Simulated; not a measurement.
# Cu2Mo: what a guessed cell relaxes into

Where does this trial cell of Cu2Mo go when cell and atoms are let free?

Program: an electronic-structure code. Level of theory: DFT PBE, scalar-relativistic, plane waves, PAW. These are calculated values, not measurements.

### 1 The starting structure

Symmetry: F-43m, No. 216, cubic system. The conventional cell has a = 5.627 Å, b = 5.627 Å, c = 5.627 Å, α = 90.00°, β = 90.00°, γ = 90.00°. Around Cu (site symmetry -43m) lie 4 Cu at 2.44 Å. Cu (site symmetry -43m) is surrounded by 4 Mo at 2.44 Å and 4 Cu at 2.44 Å. Around Mo (site symmetry -43m) lie 4 Cu at 2.44 Å.

As a file:

```
CELL_PARAMETERS angstrom
0.00000 2.81340 2.81340
2.81340 0.00000 2.81340
2.81340 2.81340 0.00000
ATOMIC_POSITIONS crystal
Cu 0.25000 0.25000 0.25000
Cu 0.00000 0.00000 0.00000
Mo 0.75000 0.75000 0.75000
```

A structure generator made this guess: random cell by space group and Wyckoff sites (F-43m, No. 216). The dimensions are guesses.

### 2 A first look at the guess

Input file input.yaml:

```yaml
crystal:
  lattice:
    - [0.0, 2.81339956, 2.81339956]
    - [2.81339956, 0.0, 2.81339956]
    - [2.81339956, 2.81339956, 0.0]
  atoms:
    - { symbol: Cu, position: [0.25, 0.25, 0.25] }
    - { symbol: Cu, position: [0.0, 0.0, 0.0] }
    - { symbol: Mo, position: [0.75, 0.75, 0.75] }
basis:
  ecutwfc: 420
kpoints:
  mp_grid: { grid: [6, 6, 6] }
hamiltonian:
  xc: pbe
scf:
  occupations: { method: gaussian, width: 0.1 }
  lower_state_search: "off"
output:
  forces: true
  stress: true
  eigenvalues: true
```

Command:

```sh
> dft run input.yaml --threads 1 --pin off --max-ram 2560MiB --backend cpu --events-out ev --progress --plain --runs-dir out
```

The program printed, shortened:

```text
Warning: RAYON_NUM_THREADS=1 ignored (pool sized by the plan → 1); use --threads N
[...]
Pseudopotentials: kind: paw
Pseudopotential: Cu, paw, valence charge 19, recommended cutoff 420 eV (normal), Cu.paw
Pseudopotential: Mo, paw, valence charge 14, recommended cutoff 420 eV (normal), Mo.paw
Functional definition: PBE
[...]
Crystal: 3 atoms, lattice volume = 44.537 Å³
Basis set: ecut = 420 eV, 893 PW (Γ), exchange–correlation on 54×54×54 points (8 copies of the dense FFT grid, shifted against one another)
Bands: 32, of which v1, the nominal top of the filled ones, is band 26 counted from 1 (25 counted from 0)
Symmetry: 24 space group operations
Space group: F-43m (ITA 216), of the structure as read, at distance tolerance 3.5e-5 Å
k-points: 16 of 216 (time reversal used)
[...]
SCF iter   1: F=—  HF=-18204.208018 eV  |F-HF|=—  |Δ(HF+E_count)|=         —  Δρ=1.53e-2  dr2=9.23e-2  ethr=1.77e-3  ⟨swp⟩=5.4  Hψ=1767  notcnv=0
[...]
SCF iter   8: F=-18204.195193 eV  HF=-18204.195193 eV  |F-HF|=1.68e-8  |Δ(HF+E_count)|=   4.06e-8  Δρ=6.44e-6  dr2=1.86e-8  ethr=1.92e-10  ⟨swp⟩=3.7  Hψ=1825  notcnv=0
[...]
SCF converged after 8 iterations
Free energy (F): -18204.195193 eV
[...]
E sigma→0 (E₀):  -18204.193737 eV
Entropy (-TS):   -0.002914 eV (-0.971 meV/atom)
Fermi energy:    15.736515 eV
[...]
--- Forces (eV/Å), atoms counted from 1 ---
  atom   1  Cu    -0.00000000     0.00000000     0.00000000
  atom   2  Cu    -0.00000000     0.00000000    -0.00000000
  atom   3  Mo     0.00000000    -0.00000000     0.00000000
[...]
--- Stress (GPa, compression-positive) ---
        0.375419       0.000000      -0.000000
        0.000000       0.375419       0.000000
       -0.000000       0.000000       0.375419
  P = ⅓ Tr σ = 0.3754 GPa (3.754 kbar)
--- Band table (eV; the first three rows and the last of 16) ---
[...]
```

Run time: 2.5 s. Hardware: 1 thread of AMD EPYC 7R43 (Zen 3), shared host; peak memory 0.37 GiB.

From the probe: pressure 0.4 GPa, largest force 0.00 eV/Å, gap on this mesh none (metal). A cheap, loose relaxation comes first.

### 3 Coarse relaxation

Changes to input.yaml since step 2:

```diff
@@ -22 +22,6 @@
   eigenvalues: true
+relax:
+  adjacent_minimum: "off"
+  f_tol: 0.04
+  max_steps: 70
+  cell: { stress_tol: 0.4 }
```

Command:

```sh
> dft run input.yaml --threads 1 --pin off --max-ram 2560MiB --backend cpu --events-out ev --progress --plain --runs-dir out
```

The program printed, shortened:

```text
Warning: RAYON_NUM_THREADS=1 ignored (pool sized by the plan → 1); use --threads N
[...]
[... 4 set-up lines as earlier in the session ...]
[...]
Crystal: 3 atoms, lattice volume = 44.537 Å³
Basis set: ecut = 420 eV, 893 PW (Γ), exchange–correlation on 54×54×54 points (8 copies of the dense FFT grid, shifted against one another)
Bands: 32, of which v1, the nominal top of the filled ones, is band 26 counted from 1 (25 counted from 0)
[... 2 set-up lines as earlier in the session ...]
k-points: 16 of 216 (time reversal used)
[...]
  atom   1  Cu    -0.00000000     0.00000000     0.00000000
  atom   2  Cu    -0.00000000     0.00000000     0.00000000
  atom   3  Mo     0.00000000     0.00000000     0.00000000
[...]
--- Stress (GPa, compression-positive) ---
        0.375053       0.000000      -0.000000
        0.000000       0.375053       0.000000
       -0.000000       0.000000       0.375053
  P = ⅓ Tr σ = 0.3751 GPa (3.751 kbar)
--- Band table (eV; the first three rows and the last of 16) ---
[...]
--- Relaxed structure (1 steps of the walk, 1 accepted, 1 SCFs on fresh bases) ---
  F+E_penalty+E_count = -18204.19519348 eV   max|allowed force component| = 2.182e-16 eV/Å   (the final SCF, on the basis selected at the relaxed cell)
  cell:  # Å, volume = 44.5373 Å³
    - [0.0, 2.81339956, 2.81339956]
    - [2.81339956, 0.0, 2.81339956]
    - [2.81339956, 2.81339956, 0.0]
  atoms:
    - { symbol: Cu, position: [0.24999999999999997, 0.24999999999999997, 0.24999999999999997] }
    - { symbol: Cu, position: [0.0, 0.0, 0.0] }
    - { symbol: Mo, position: [0.7499999999999999, 0.7499999999999999, 0.7499999999999999] }
```

Wall time 5.5 s (1 thread of AMD EPYC 7R43 (Zen 3), shared host); peak memory 0.39 GiB.

Relaxation path:

```
step  E - E(step 1) (eV/cell)  largest force component (eV/Å)  pressure (GPa)  volume (Å³)
   1                   0.0000                          0.0000            0.38        44.54
   2                   0.0000                          0.0000            0.38        44.54
```

Step 1 is the start. Step 2 repeats the geometry before it on a plane-wave basis chosen anew for that cell, so its energy need not be comparable with the rows above.

Lengths and angles in the start's conventional setting:

|  | before | after | change |
| --- | --- | --- | --- |
| a (Å) | 5.627 | 5.627 | 0.0 % |
| b (Å) | 5.627 | 5.627 | 0.0 % |
| c (Å) | 5.627 | 5.627 | 0.0 % |
| volume (Å³/atom) | 14.85 | 14.85 | 0.0 % |
| shortest distance (Å) | 2.436 | 2.436 | 0.0 % |
| space group (0.01 Å) | F-43m | F-43m | same |

The run keeps the 24 symmetry operations of the start, so it could not have lowered the symmetry.

### 4 Spin check on a coarse mesh

Input file input.yaml:

```yaml
crystal:
  lattice:
    - [0.0, 2.81339956, 2.81339956]
    - [2.81339956, 0.0, 2.81339956]
    - [2.81339956, 2.81339956, 0.0]
  atoms:
    - { symbol: Cu, position: [0.75, 0.75, 0.75] }
    - { symbol: Cu, position: [0.0, 0.0, 0.0] }
    - { symbol: Mo, position: [0.25, 0.25, 0.25], spin: 1.0 }
basis:
  ecutwfc: 420
kpoints:
  mp_grid: { grid: [6, 6, 6] }
hamiltonian:
  xc: pbe
scf:
  occupations: { method: gaussian, width: 0.1 }
  lower_state_search: "off"
output:
  forces: true
  stress: true
  eigenvalues: true
  populations: true
magnetization:
  spin_polarized: true
```

Command:

```sh
> dft run input.yaml --threads 1 --pin off --max-ram 2560MiB --backend cpu --events-out ev --progress --plain --runs-dir out
```

The program printed, shortened:

```text
[...]
SCF converged after 18 iterations
Magnetization: -0.0000 μB (26.0000 up, 26.0000 down)
Absolute magnetization: 0.0000 μB (∫|ρ↑−ρ↓|, with the PAW one-centre terms)
Spin contamination: 0.0000 ħ² per cell (⟨S²⟩ above its minimum at these occupations)
Per-site moments (μB) at R_I (Å): [(-3.5012547574842293e-7, 1.0050461396068342), (9.10912561713324e-7, 1.0050461396068342), (-3.908297354362313e-6, 1.0050461396068344)]
Free energy (F): -18204.195193 eV
[...]
E sigma→0 (E₀):  -18204.193737 eV
Entropy (-TS):   -0.002914 eV (-0.971 meV/atom)
Fermi energy:    15.736522 eV
[...]
--- Forces (eV/Å), atoms counted from 1 ---
  atom   1  Cu     0.00000000    -0.00000000     0.00000000
  atom   2  Cu     0.00000000    -0.00000000     0.00000000
  atom   3  Mo    -0.00000000     0.00000000    -0.00000000
[...]
--- Stress (GPa, compression-positive) ---
        0.375028       0.000000      -0.000000
        0.000000       0.375028       0.000000
       -0.000000       0.000000       0.375028
  P = ⅓ Tr σ = 0.3750 GPa (3.750 kbar)
--- Band table (eV; the first three rows and the last of 32) ---
[...]
--- Löwdin populations: 3 sites ---
  site symbol       q [e]    m [muB]
     0     Cu     18.6421     0.0000
     1     Cu     18.5189     0.0000
     2     Mo     14.3670    -0.0000
  spilling = 0.009077 (of n_electrons = 52.000000)
```

Wall time 9.1 s (1 thread of AMD EPYC 7R43 (Zen 3), shared host); peak memory 0.39 GiB.

By site:

```tsv
atom	Löwdin electrons
Cu1	18.64
Cu2	18.52
Mo3	14.37
```

The Löwdin counts miss 0.47 of the 52 electrons, which the atomic orbitals do not span, so they are no charges.

The same cell is solved with trial moments on Mo. The largest site moment that stays is 0.00 μB and the cell's total 0.00 μB. The workflow keeps spin only above 0.25 μB on a site, so the next run goes without spin.

(Part 1 of 2 ends here.)
